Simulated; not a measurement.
**TaAg: which structure is lowest**

Which of 2 starting structures gives the lowest energy for TaAg? Each is relaxed alike.

Program: an electronic-structure code. Level of theory: DFT PBE, scalar-relativistic, plane waves, PAW. These are calculated values, not measurements.

### 1 Starting point

The structure is trigonal, space group R-3m (No. 166). Conventional cell: a = 2.942 Å, b = 2.942 Å, c = 14.059 Å, α = 90.00°, β = 90.00°, γ = 120.00°. Around Ta (site symmetry -3m) lie 6 Ag at 2.89 Å and 6 Ta at 2.94 Å. Ag (site symmetry -3m) is surrounded by 6 Ta at 2.89 Å and 6 Ag at 2.94 Å.

Coordinates:

```xyz
2
Lattice="1.4712 0.8494 4.6862 -1.4712 0.8494 4.6862 0.0000 -1.6989 4.6862" Properties=species:S:1:pos:R:3 pbc="T T T"
Ta    0.0000    0.0000    0.0000
Ag    0.0000    0.0000    7.0293
```

This is candidate A: CuPt (L1_1) type (R-3m, No. 166).

### 2 Probe: one point at the start (candidate A)

input.yaml

```yaml
crystal:
  lattice:
    - [1.4712482504, 0.8494255734, 4.6861981308]
    - [-1.4712482504, 0.8494255734, 4.6861981308]
    - [0.0, -1.6988511468, 4.6861981308]
  atoms:
    - { symbol: Ta, position: [0.0, 0.0, 0.0] }
    - { symbol: Ag, position: [0.5, 0.5, 0.5] }
basis:
  ecutwfc: 420
kpoints:
  mp_grid: { grid: [6, 6, 6] }
hamiltonian:
  xc: pbe
scf:
  occupations: { method: gaussian, width: 0.1 }
  lower_state_search: "off"
output:
  forces: true
  stress: true
  eigenvalues: true
```

Started as:

```bash
dft run input.yaml --threads 1 --pin off --max-ram 2560MiB --backend cpu --events-out ev --progress --plain --runs-dir out
```

What it wrote (excerpt; [...] marks lines left out):

```text
Warning: RAYON_NUM_THREADS=1 ignored (pool sized by the plan → 1); use --threads N
[...]
Pseudopotentials: kind: paw
Pseudopotential: Ta, paw, valence charge 13, recommended cutoff 420 eV (normal), Ta.paw
Pseudopotential: Ag, paw, valence charge 19, recommended cutoff 420 eV (normal), Ag.paw
Functional definition: PBE
[...]
Crystal: 2 atoms, lattice volume = 35.138 Å³
Basis set: ecut = 420 eV, 675 PW (Γ), FFT grids on a1−a3, a2−a3, a3, exchange–correlation on 40×40×72 points (8 copies of the dense FFT grid, shifted against one another)
Bands: 20, of which v1, the nominal top of the filled ones, is band 16 counted from 1 (15 counted from 0)
Symmetry: 12 space group operations
[...]
SCF converged after 6 iterations
Free energy (F): -17522.033275 eV
[...]
E sigma→0 (E₀):  -17522.030207 eV
Entropy (-TS):   -0.006137 eV (-3.069 meV/atom)
Fermi energy:    18.235683 eV
[...]
--- Forces (eV/Å), atoms counted from 1 ---
  atom   1  Ta     0.00000000     0.00000000    -0.00000000
  atom   2  Ag    -0.00000000     0.00000000     0.00000000
[...]
--- Stress (GPa, compression-positive) ---
       -3.045453       0.000000       0.000000
        0.000000      -3.045453      -0.000000
        0.000000       0.000000      14.840573
  P = ⅓ Tr σ = 2.9166 GPa (29.166 kbar)
--- Band table (eV; the first three rows and the last of 32) ---
  k-point 0: bands = ["-74.0876", "-49.4829", "-37.6295", "-37.4468", "-37.4468", "-16.1411", "-15.4805", "-15.4805", "10.1084", "12.0512", "13.3920", "13.3920", "14.0071", "14.0071", "15.9063", "18.4605", "19.3387", "19.3387", "22.3040", "22.3040"]
[...]
```

It took 1.7 s on 1 thread of Intel Xeon Platinum 8259CL at 2.50GHz (Skylake/Cascade Lake), shared host; peak memory 0.36 GiB.

The probe gives pressure 2.9 GPa, largest force 0.00 eV/Å, gap on this mesh none (metal). The gap decides the next run's mesh: 24×24×24 points.

### 3 Relaxing cell and atoms (candidate A)

Changes to input.yaml since step 2:

```diff
@@ -11,3 +11,3 @@
 kpoints:
-  mp_grid: { grid: [6, 6, 6] }
+  mp_grid: { grid: [24, 24, 24] }
 hamiltonian:
@@ -16,3 +16,2 @@
   occupations: { method: gaussian, width: 0.1 }
-  lower_state_search: "off"
 output:
@@ -21 +20,6 @@
   eigenvalues: true
+relax:
+  adjacent_minimum: "off"
+  f_tol: 0.01
+  max_steps: 80
+  cell: { stress_tol: 0.05 }
```

Started as:

```bash
dft run input.yaml --threads 1 --pin off --max-ram 2560MiB --backend cpu --events-out ev --progress --plain --runs-dir out
```

What it wrote:

```text
Warning: RAYON_NUM_THREADS=1 ignored (pool sized by the plan → 1); use --threads N
basis.fft_grid_basis auto: the FFT boxes are laid along the combinations [[1, 0, -1], [0, 1, -1], [0, 0, 1]] of the cell's own vectors, 2.942, 2.942 and 4.985 Å long. The dense box has 20×20×36 points. Along the cell's own vectors, as sized, it would have 36×36×36, 3.24 times as many. Of the 12 symmetry operations that the crystal satisfies within crystal.symmetry.tolerance (time reversal apart; of a slab, those that keep its plane) the dense box along the cell's own vectors carries 12, and the one as laid loses 8 of those. basis.fft_grid_basis: typed keeps the cell's own vectors: state it where this run's energies or levels are differenced outside the engine with another run's, or held beside a run that keeps those vectors.
Engine: dft, x86_64-unknown-linux-gnu
[... 4 set-up lines as earlier in the session ...]
  parameter kappa = 0.804
  parameter beta = 0.06672455060314922
  exchange = pbe_x(kappa = kappa, mu = beta*pi^2/3)
  correlation = pbe_c(beta = beta)
Crystal: 2 atoms, lattice volume = 35.138 Å³
Basis set: ecut = 420 eV, 675 PW (Γ), FFT grids on a1−a3, a2−a3, a3, exchange–correlation on 40×40×72 points (8 copies of the dense FFT grid, shifted against one another)
Bands: 20, of which v1, the nominal top of the filled ones, is band 16 counted from 1 (15 counted from 0)
[... 1 set-up line as earlier in the session ...]
Space group: R-3m (ITA 166), of the structure as read, at distance tolerance 3.3e-5 Å
k-points: 1313 of 13824
Non-local potential: Ta, projectors of the file, l = 0: 3, l = 1: 2, l = 2: 2, l = 3: 1
Non-local potential: Ag, projectors of the file, l = 0: 3, l = 1: 2, l = 2: 2, l = 3: 1
PAW form: soft (Blöchl's): semilocal exchange-correlation on the pseudo side does not see the compensation charge
PAW one-centre angular grid: Ta, 590 points (default); XC on 64 Gauss nodes
PAW one-centre angular grid: Ag, 590 points (default); XC on 64 Gauss nodes
Initial density: superposition of atomic densities (neutral atoms: chi_scale 0, normalization atom), corrected by the library's trained network
Initial wavefunctions: pseudopotential atomic-orbital guess
Functional: x = pbe(κ = 0.804, μ = 0.2195149727645171), c = pbe(β = 0.06672455060314922)
SCF iter   1: F=—  HF=-17522.043129 eV  |F-HF|=—  |Δ(HF+E_count)|=         —  Δρ=5.98e-3  dr2=3.35e-2  ethr=1.77e-3  ⟨swp⟩=4.5  Hψ=101734  notcnv=0
preconditioner: auto → Kerker (q_TF=auto, 2.686 Å⁻¹)  [metal: Δε(μ)=0.001 eV  Ē_g=7.147 eV  σ=0.100 eV  W_gap=0.01  n_scr=16 (ndim 8)  ℏωp=25.1 eV  f_vac=0.000  D(μ)=1.53/eV (n_scr^D=16)]
SCF iter   2: F=—  HF=-17522.040210 eV  |F-HF|=—  |Δ(HF+E_count)|=   2.92e-3  Δρ=3.33e-3  dr2=9.50e-3  ethr=1.05e-4  ⟨swp⟩=1.1  Hψ=36867  notcnv=0
SCF iter   3: F=—  HF=-17522.038575 eV  |F-HF|=—  |Δ(HF+E_count)|=   1.64e-3  Δρ=1.19e-3  dr2=1.08e-3  ethr=2.97e-5  ⟨swp⟩=2.4  Hψ=34982  notcnv=0
SCF iter   4: F=—  HF=-17522.038376 eV  |F-HF|=—  |Δ(HF+E_count)|=   1.99e-4  Δρ=3.37e-4  dr2=4.39e-5  ethr=3.37e-6  ⟨swp⟩=2.2  Hψ=32469  notcnv=0
SCF iter   5: F=—  HF=-17522.038364 eV  |F-HF|=—  |Δ(HF+E_count)|=   1.19e-5  Δρ=7.23e-5  dr2=2.29e-6  ethr=1.37e-7  ⟨swp⟩=2.0  Hψ=36136  notcnv=0
SCF iter   6: F=-17522.038363 eV  HF=-17522.038363 eV  |F-HF|=8.77e-9  |Δ(HF+E_count)|=   2.82e-7  Δρ=1.60e-5  dr2=6.75e-8  ethr=3.13e-10  ⟨swp⟩=3.8  Hψ=114747  notcnv=0
SCF 1 converged in 6 iterations: F = -17522.038363 eV  dr2 = 6.75e-8
relax step   1: F+E_penalty+E_count = -17522.03836343 eV  Δ(F+E_penalty+E_count) = +0.000e0 eV  max|allowed force component| = 6.758e-29 eV/Å  Δτ_max = 0.0000 Å  P = +3.124 GPa  Ω = 35.138 Å³  (6 SCF iters, dr2 threshold 1.00e-7 eV, accepted)
Crystal: 2 atoms, lattice volume = 35.988 Å³
Basis set: ecut = 420 eV, 689 PW (Γ), FFT grids on a1−a3, a2−a3, a3, exchange–correlation on 40×40×72 points (8 copies of the dense FFT grid, shifted against one another)
Initial density: handed on by an earlier stage of this run
Initial wavefunctions: those handed on with the density
iter 1 solved again at ethr=1.77e-4 eV; its pass at ethr=3.10e-3 eV (dr2=5.68e-2 eV) is discarded
SCF iter   1: F=—  HF=-17522.166995 eV  |F-HF|=—  |Δ(HF+E_count)|=         —  Δρ=9.42e-3  dr2=5.59e-2  ethr=1.77e-4  ⟨swp⟩=1.0  Hψ=139104  notcnv=0
preconditioner: auto → Kerker (q_TF=auto, 2.675 Å⁻¹)  [metal: Δε(μ)=0.001 eV  Ē_g=7.046 eV  σ=0.100 eV  W_gap=0.01  n_scr=16 (ndim 8)  ℏωp=24.8 eV  f_vac=0.000  D(μ)=1.61/eV (n_scr^D=16)]
SCF iter   2: F=—  HF=-17522.157065 eV  |F-HF|=—  |Δ(HF+E_count)|=   9.93e-3  Δρ=3.37e-3  dr2=5.77e-3  ethr=1.75e-4  ⟨swp⟩=2.5  Hψ=36026  notcnv=0
SCF iter   3: F=—  HF=-17522.156050 eV  |F-HF|=—  |Δ(HF+E_count)|=   1.01e-3  Δρ=1.64e-3  dr2=1.19e-3  ethr=1.80e-5  ⟨swp⟩=1.2  Hψ=26620  notcnv=0
SCF iter   4: F=—  HF=-17522.155842 eV  |F-HF|=—  |Δ(HF+E_count)|=   2.08e-4  Δρ=3.21e-4  dr2=3.80e-5  ethr=3.72e-6  ⟨swp⟩=2.2  Hψ=37727  notcnv=0
SCF iter   5: F=—  HF=-17522.155824 eV  |F-HF|=—  |Δ(HF+E_count)|=   1.79e-5  Δρ=9.05e-5  dr2=4.21e-6  ethr=1.19e-7  ⟨swp⟩=2.1  Hψ=41899  notcnv=0
SCF iter   6: F=-17522.155823 eV  HF=-17522.155823 eV  |F-HF|=2.08e-8  |Δ(HF+E_count)|=   6.91e-7  Δρ=1.36e-5  dr2=6.30e-8  ethr=6.25e-10  ⟨swp⟩=3.9  Hψ=110455  notcnv=0
SCF 2 converged in 6 iterations: F = -17522.155823 eV  dr2 = 6.30e-8
relax step   2: F+E_penalty+E_count = -17522.15582319 eV  Δ(F+E_penalty+E_count) = -1.175e-1 eV  max|allowed force component| = 2.861e-28 eV/Å  Δτ_max = 0.0000 Å  P = -0.984 GPa  Ω = 35.988 Å³  energy of the carried Pulay correction = -3.928e-4 eV  (6 SCF iters, dr2 threshold 2.00e-7 eV, accepted)
Crystal: 2 atoms, lattice volume = 35.056 Å³
Basis set: ecut = 420 eV, 683 PW (Γ), FFT grids on a1−a3, a2−a3, a3, exchange–correlation on 40×40×72 points (8 copies of the dense FFT grid, shifted against one another)
iter 1 solved again at ethr=1.25e-4 eV; its pass at ethr=3.10e-3 eV (dr2=4.01e-2 eV) is discarded
SCF iter   1: F=—  HF=-17522.169616 eV  |F-HF|=—  |Δ(HF+E_count)|=         —  Δρ=5.84e-3  dr2=4.03e-2  ethr=1.25e-4  ⟨swp⟩=1.0  Hψ=143166  notcnv=0
preconditioner: auto → Kerker (q_TF=auto, 2.687 Å⁻¹)  [metal: Δε(μ)=0.000 eV  Ē_g=6.996 eV  σ=0.100 eV  W_gap=0.00  n_scr=16 (ndim 8)  ℏωp=25.1 eV  f_vac=0.000  D(μ)=1.54/eV (n_scr^D=16)]
SCF iter   2: F=—  HF=-17522.164280 eV  |F-HF|=—  |Δ(HF+E_count)|=   5.34e-3  Δρ=2.88e-3  dr2=9.53e-3  ethr=1.25e-4  ⟨swp⟩=1.0  Hψ=26263  notcnv=0
SCF iter   3: F=—  HF=-17522.162440 eV  |F-HF|=—  |Δ(HF+E_count)|=   1.84e-3  Δρ=9.09e-4  dr2=1.07e-3  ethr=2.98e-5  ⟨swp⟩=1.4  Hψ=26918  notcnv=0
SCF iter   4: F=—  HF=-17522.162245 eV  |F-HF|=—  |Δ(HF+E_count)|=   1.95e-4  Δρ=3.00e-4  dr2=2.79e-5  ethr=3.35e-6  ⟨swp⟩=2.0  Hψ=30163  notcnv=0
SCF iter   5: F=—  HF=-17522.162249 eV  |F-HF|=—  |Δ(HF+E_count)|=   4.06e-6  Δρ=7.20e-5  dr2=2.47e-6  ethr=8.70e-8  ⟨swp⟩=2.3  Hψ=42309  notcnv=0
SCF iter   6: F=-17522.162248 eV  HF=-17522.162248 eV  |F-HF|=1.07e-8  |Δ(HF+E_count)|=   3.37e-7  Δρ=1.23e-5  dr2=4.70e-8  ethr=6.25e-10  ⟨swp⟩=3.7  Hψ=107631  notcnv=0
the search or the solves at the SCF's close seem to have found levels that the self-consistency loop had missed (the run counts 3). By its estimate they hold under 1e-12 electrons; where the run keeps them, the occupations were computed again with them
SCF 3 converged in 6 iterations: F = -17522.162248 eV  dr2 = 4.70e-8
relax step   3: F+E_penalty+E_count = -17522.16224823 eV  Δ(F+E_penalty+E_count) = -6.425e-3 eV  max|allowed force component| = 6.732e-29 eV/Å  Δτ_max = 0.0000 Å  P = +3.651 GPa  Ω = 35.056 Å³  energy of the carried Pulay correction = -7.917e-5 eV  (6 SCF iters, dr2 threshold 2.00e-7 eV, accepted)
Crystal: 2 atoms, lattice volume = 35.799 Å³
iter 1 solved again at ethr=8.08e-5 eV; its pass at ethr=3.10e-3 eV (dr2=2.59e-2 eV) is discarded
SCF iter   1: F=—  HF=-17522.177036 eV  |F-HF|=—  |Δ(HF+E_count)|=         —  Δρ=4.65e-3  dr2=2.61e-2  ethr=8.08e-5  ⟨swp⟩=1.0  Hψ=132779  notcnv=0
preconditioner: auto → Kerker (q_TF=auto, 2.678 Å⁻¹)  [metal: Δε(μ)=0.001 eV  Ē_g=7.041 eV  σ=0.100 eV  W_gap=0.01  n_scr=16 (ndim 8)  ℏωp=24.8 eV  f_vac=0.000  D(μ)=1.56/eV (n_scr^D=16)]
SCF iter   2: F=—  HF=-17522.173390 eV  |F-HF|=—  |Δ(HF+E_count)|=   3.65e-3  Δρ=1.86e-3  dr2=4.88e-3  ethr=8.08e-5  ⟨swp⟩=1.0  Hψ=26336  notcnv=0
SCF iter   3: F=—  HF=-17522.172477 eV  |F-HF|=—  |Δ(HF+E_count)|=   9.13e-4  Δρ=7.13e-4  dr2=8.55e-4  ethr=1.52e-5  ⟨swp⟩=1.3  Hψ=26671  notcnv=0
SCF iter   4: F=—  HF=-17522.172310 eV  |F-HF|=—  |Δ(HF+E_count)|=   1.67e-4  Δρ=2.79e-4  dr2=2.50e-5  ethr=2.67e-6  ⟨swp⟩=2.0  Hψ=30807  notcnv=0
SCF iter   5: F=—  HF=-17522.172313 eV  |F-HF|=—  |Δ(HF+E_count)|=   3.48e-6  Δρ=1.00e-4  dr2=4.77e-6  ethr=7.80e-8  ⟨swp⟩=3.0  Hψ=48360  notcnv=0
SCF iter   6: F=-17522.172312 eV  HF=-17522.172312 eV  |F-HF|=2.61e-8  |Δ(HF+E_count)|=   7.94e-7  Δρ=1.19e-5  dr2=6.13e-8  ethr=6.25e-10  ⟨swp⟩=3.9  Hψ=110978  notcnv=0
the search or the solves at the SCF's close seem to have found levels that the self-consistency loop had missed (the run counts 1). By its estimate they hold under 1e-12 electrons; where the run keeps them, the occupations were computed again with them
SCF 4 converged in 6 iterations: F = -17522.172312 eV  dr2 = 6.13e-8
relax step   4: F+E_penalty+E_count = -17522.17231243 eV  Δ(F+E_penalty+E_count) = -1.006e-2 eV  max|allowed force component| = 2.693e-28 eV/Å  Δτ_max = 0.0000 Å  P = +0.118 GPa  Ω = 35.799 Å³  energy of the carried Pulay correction = -3.539e-4 eV  (6 SCF iters, dr2 threshold 2.00e-7 eV, accepted)
Crystal: 2 atoms, lattice volume = 35.829 Å³
iter 1 solved again at ethr=2.41e-7 eV; its pass at ethr=3.10e-3 eV (dr2=7.70e-5 eV) is discarded
SCF iter   1: F=—  HF=-17522.172440 eV  |F-HF|=—  |Δ(HF+E_count)|=         —  Δρ=3.66e-4  dr2=7.82e-5  ethr=2.41e-7  ⟨swp⟩=2.0  Hψ=127281  notcnv=0
preconditioner: auto → Kerker (q_TF=auto, 2.677 Å⁻¹)  [metal: Δε(μ)=0.000 eV  Ē_g=6.950 eV  σ=0.100 eV  W_gap=0.00  n_scr=16 (ndim 8)  ℏωp=24.8 eV  f_vac=0.000  D(μ)=1.57/eV (n_scr^D=16)]
SCF iter   2: F=—  HF=-17522.172433 eV  |F-HF|=—  |Δ(HF+E_count)|=   7.02e-6  Δρ=1.31e-4  dr2=7.48e-6  ethr=2.41e-7  ⟨swp⟩=2.1  Hψ=33458  notcnv=0
SCF iter   3: F=—  HF=-17522.172431 eV  |F-HF|=—  |Δ(HF+E_count)|=   1.62e-6  Δρ=6.32e-5  dr2=2.01e-6  ethr=2.34e-8  ⟨swp⟩=1.2  Hψ=27925  notcnv=0
SCF iter   4: F=-17522.172431 eV  HF=-17522.172431 eV  |F-HF|=7.90e-8  |Δ(HF+E_count)|=   3.97e-7  Δρ=2.11e-5  dr2=1.34e-7  ethr=6.25e-10  ⟨swp⟩=3.4  Hψ=105421  notcnv=0
SCF 5 converged in 4 iterations: F = -17522.172431 eV  dr2 = 1.34e-7
relax step   5: F+E_penalty+E_count = -17522.17243064 eV  Δ(F+E_penalty+E_count) = -1.182e-4 eV  max|allowed force component| = 1.346e-28 eV/Å  Δτ_max = 0.0000 Å  P = +0.032 GPa  Ω = 35.829 Å³  energy of the carried Pulay correction = -3.681e-4 eV  (4 SCF iters, dr2 threshold 2.00e-7 eV, accepted)
Crystal: 2 atoms, lattice volume = 35.839 Å³
iter 1 solved again at ethr=2.01e-8 eV; its pass at ethr=3.10e-3 eV (dr2=6.43e-6 eV) is discarded
SCF iter   1: F=—  HF=-17522.172426 eV  |F-HF|=—  |Δ(HF+E_count)|=         —  Δρ=9.36e-5  dr2=6.55e-6  ethr=2.01e-8  ⟨swp⟩=2.0  Hψ=127278  notcnv=0
preconditioner: auto → Kerker (q_TF=auto, 2.677 Å⁻¹)  [metal: Δε(μ)=0.002 eV  Ē_g=6.945 eV  σ=0.100 eV  W_gap=0.01  n_scr=16 (ndim 8)  ℏωp=24.8 eV  f_vac=0.000  D(μ)=1.57/eV (n_scr^D=16)]
SCF iter   2: F=—  HF=-17522.172432 eV  |F-HF|=—  |Δ(HF+E_count)|=   6.23e-6  Δρ=3.99e-5  dr2=9.70e-7  ethr=2.01e-8  ⟨swp⟩=2.4  Hψ=35050  notcnv=0
SCF iter   3: F=—  HF=-17522.172432 eV  |F-HF|=—  |Δ(HF+E_count)|=   1.84e-7  Δρ=1.86e-5  dr2=2.40e-7  ethr=3.03e-9  ⟨swp⟩=1.1  Hψ=26491  notcnv=0
SCF iter   4: F=-17522.172432 eV  HF=-17522.172432 eV  |F-HF|=6.49e-9  |Δ(HF+E_count)|=   5.13e-8  Δρ=5.72e-6  dr2=1.18e-8  ethr=8.87e-11  ⟨swp⟩=3.4  Hψ=100496  notcnv=0
SCF 6 converged in 4 iterations: F = -17522.172432 eV  dr2 = 1.18e-8
relax step   6: F+E_penalty+E_count = -17522.17243219 eV  Δ(F+E_penalty+E_count) = -1.554e-6 eV  max|allowed force component| = 1.010e-28 eV/Å  Δτ_max = 0.0000 Å  P = +0.001 GPa  Ω = 35.839 Å³  energy of the carried Pulay correction = -3.725e-4 eV  (4 SCF iters, dr2 threshold 2.84e-8 eV, accepted)
Initial wavefunctions: pseudopotential atomic-orbital guess (no wavefunctions were taken with the density)
iter 1 solved again at ethr=2.68e-8 eV; its pass at ethr=3.10e-3 eV (dr2=8.56e-6 eV) is discarded
SCF iter   1: F=—  HF=-17522.172908 eV  |F-HF|=—  |Δ(HF+E_count)|=         —  Δρ=3.64e-4  dr2=2.16e-6  ethr=2.68e-8  ⟨swp⟩=3.8  Hψ=174832  notcnv=0
preconditioner: auto → Kerker (q_TF=auto, 2.677 Å⁻¹)  [metal: Δε(μ)=0.002 eV  Ē_g=6.944 eV  σ=0.100 eV  W_gap=0.01  n_scr=16 (ndim 8)  ℏωp=24.8 eV  f_vac=0.000  D(μ)=1.57/eV (n_scr^D=16)]
SCF iter   2: F=—  HF=-17522.172987 eV  |F-HF|=—  |Δ(HF+E_count)|=   7.88e-5  Δρ=1.86e-4  dr2=5.70e-7  ethr=6.74e-9  ⟨swp⟩=1.0  Hψ=26260  notcnv=0
SCF iter   3: F=—  HF=-17522.173011 eV  |F-HF|=—  |Δ(HF+E_count)|=   2.46e-5  Δρ=3.47e-6  dr2=1.38e-9  ethr=1.78e-9  ⟨swp⟩=2.2  Hψ=41746  notcnv=0
SCF iter   4: F=—  HF=-17522.173011 eV  |F-HF|=—  |Δ(HF+E_count)|=   1.47e-9  Δρ=1.25e-6  dr2=2.88e-10  ethr=4.31e-12  ⟨swp⟩=2.0  Hψ=46119  notcnv=0
SCF iter   5: F=—  HF=-17522.173011 eV  |F-HF|=—  |Δ(HF+E_count)|=  6.91e-11  Δρ=2.74e-7  dr2=2.26e-11  ethr=1.00e-12  ⟨swp⟩=2.1  Hψ=43713  notcnv=0
SCF iter   6: F=-17522.173011 eV  HF=-17522.173011 eV  |F-HF|=3.64e-12  |Δ(HF+E_count)|=  7.28e-12  Δρ=5.08e-8  dr2=8.15e-13  ethr=1.00e-12  ⟨swp⟩=5.4  Hψ=105889  notcnv=0
SCF 7 converged in 6 iterations: F = -17522.173011 eV  dr2 = 8.15e-13
relax step   7: F+E_penalty+E_count = -17522.17301119 eV  Δ(F+E_penalty+E_count) = -5.790e-4 eV  max|allowed force component| = 3.366e-29 eV/Å  Δτ_max = 0.0000 Å  P = +0.009 GPa  Ω = 35.839 Å³  stress off target by 3.79e-2 GPa  SCF on the basis re-selected at this cell (its energy is not comparable with the rows above)  (6 SCF iters)
basis re-selected at this cell: Δ(F+E_penalty+E_count) = -5.790e-4 eV, ΔP = +0.008 GPa vs the last step (what re-selecting the basis moved, of the pressure what is left beyond the Pulay correction that the steps carried, after the strain that the cell walked since its last selection, with what the two solves' SCF thresholds leave and, on support functions, any second-order correction that the steps lacked; it is no measure of the basis error at this ecutwfc). This SCF's stress stands 3.79e-2 GPa from its target on what of the cell is left free (relax.cell.stress_tol is 5.00e-2 GPa) and its largest allowed force component is 3.37e-29 eV/Å (relax.f_tol is 1.00e-2 eV/Å): within both
SCF converged after 6 iterations
Free energy (F): -17522.173011 eV
Harris-Foulkes:  -17522.173011 eV  (|F-HF|=3.64e-12)
Internal energy: -17522.165169 eV  (E = F + TS)
E sigma→0 (E₀):  -17522.169090 eV
Entropy (-TS):   -0.007842 eV (-3.921 meV/atom)
Fermi energy:    17.922342 eV
--- Per-component energies (eV) ---
  E_band       = -349.585390
  E_kinetic    = 890.976436
  E_local      = -3014.430318  (includes V_loc(G=0)·N_el)
  E_nonlocal   = 92.919951
  E_hartree    = 1320.474988
  E_xc         = -403.228207
  E_vxc        = -438.884334  (∫ρ·V_xc dr)
  E_paw        = -12296.561315  (= ΣΔE_a)
  E_vpaw       = -521.117571  (= ΣTr[D̂ρ^β])
  E_aug_tail   = 0.000480  (compensation charges beyond the density's cutoff)
  E_ewald      = -4112.317183
  E_smearing   = -0.007842  (= −TS)
  E_closure    = 0.000000  (closes the sum)
  Σ components = -17522.173011   (vs F -17522.173011, Δ=0.00e0)
--- Forces (eV/Å), atoms counted from 1 ---
  atom   1  Ta    -0.00000000     0.00000000    -0.00000000
  atom   2  Ag     0.00000000     0.00000000    -0.00000000
  max |Σ_I F_I| component: 2.02e-28 eV/Å
--- Stress (GPa, compression-positive) ---
       -0.005343       0.000000      -0.000000
        0.000000      -0.005343       0.000000
       -0.000000       0.000000       0.037923
  P = ⅓ Tr σ = 0.0091 GPa (0.091 kbar)
--- Band table (eV; the first three rows and the last of 1313) ---
  k-point 0: bands = ["-74.3881", "-49.9192", "-37.8916", "-37.7523", "-37.7523", "-16.6058", "-15.7952", "-15.7952", "9.8070", "11.6557", "13.0738", "13.0738", "13.9434", "13.9434", "14.8498", "17.2753", "18.8261", "18.8261", "22.0919", "22.0919"]
  k-point 1: bands = ["-74.3878", "-49.9176", "-37.8913", "-37.7545", "-37.7528", "-16.6031", "-15.8153", "-15.7998", "9.8681", "11.6917", "13.0579", "13.0991", "13.8991", "13.9396", "14.8922", "17.2652", "18.7537", "18.8901", "22.0604", "22.1174"]
  k-point 2: bands = ["-74.3872", "-49.9129", "-37.8905", "-37.7612", "-37.7545", "-16.5951", "-15.8738", "-15.8130", "10.0480", "11.7945", "13.0141", "13.1739", "13.7755", "13.9285", "15.0171", "17.2266", "18.5561", "19.0812", "21.9692", "22.1916"]
  k-point 1312: bands = ["-74.3881", "-49.9193", "-37.8910", "-37.7523", "-37.7523", "-16.6124", "-15.7954", "-15.7954", "11.3142", "11.3546", "13.0784", "13.1001", "13.1001", "14.0204", "14.0204", "16.4048", "18.6900", "18.6900", "21.8567", "21.8567"]
--- Relaxed structure (6 steps of the walk, 6 accepted, 1 SCFs on fresh bases) ---
  F+E_penalty+E_count = -17522.17301119 eV   max|allowed force component| = 3.366e-29 eV/Å   (the final SCF, on the basis selected at the relaxed cell)
  cell:  # Å, volume = 35.8394 Å³
    - [1.4353829163036729, 0.8287187131181153, 5.021516095019156]
    - [-1.4353829163036729, 0.8287187131181153, 5.021516095019156]
    - [1.877333807182184e-33, -1.6574374262362306, 5.021516095019156]
  atoms:
    - { symbol: Ta, position: [1.0003686107300735e-34, -2.49041765438612e-34, 2.2313075107852704e-35] }
    - { symbol: Ag, position: [0.5, 0.5, 0.5] }
```

It took 6.5 min on 1 thread of Intel Xeon Platinum 8259CL at 2.50GHz (Skylake/Cascade Lake), shared host; peak memory 1 GiB.

The steps of the relaxation:

```
step  energy from step 1 (eV/cell)  largest force component (eV/Å)  pressure (GPa)  volume (Å³)
   1                        0.0000                          0.0000            3.12        35.14
   2                       -0.1175                          0.0000           -0.98        35.99
   3                       -0.1239                          0.0000            3.65        35.06
   4                       -0.1339                          0.0000            0.12        35.80
   5                       -0.1341                          0.0000            0.03        35.83
   6                       -0.1341                          0.0000            0.00        35.84
   7                       -0.1346                          0.0000            0.01        35.84
```

Step 1 is the start. Step 7 repeats the geometry before it on a plane-wave basis chosen anew for that cell, so its energy need not be comparable with the rows above.

Lengths and angles in the start's conventional setting:

|  | before | after | change |
| --- | --- | --- | --- |
| a (Å) | 2.942 | 2.871 | -2.4 % |
| b (Å) | 2.942 | 2.871 | -2.4 % |
| c (Å) | 14.059 | 15.065 | +7.2 % |
| volume (Å³/atom) | 17.57 | 17.92 | +2.0 % |
| shortest distance (Å) | 2.894 | 2.871 | -0.8 % |
| space group (0.01 Å) | R-3m | R-3m | same |

The run keeps the 12 symmetry operations of the start, so it could not have lowered the symmetry.

[end of part 1 of 3]
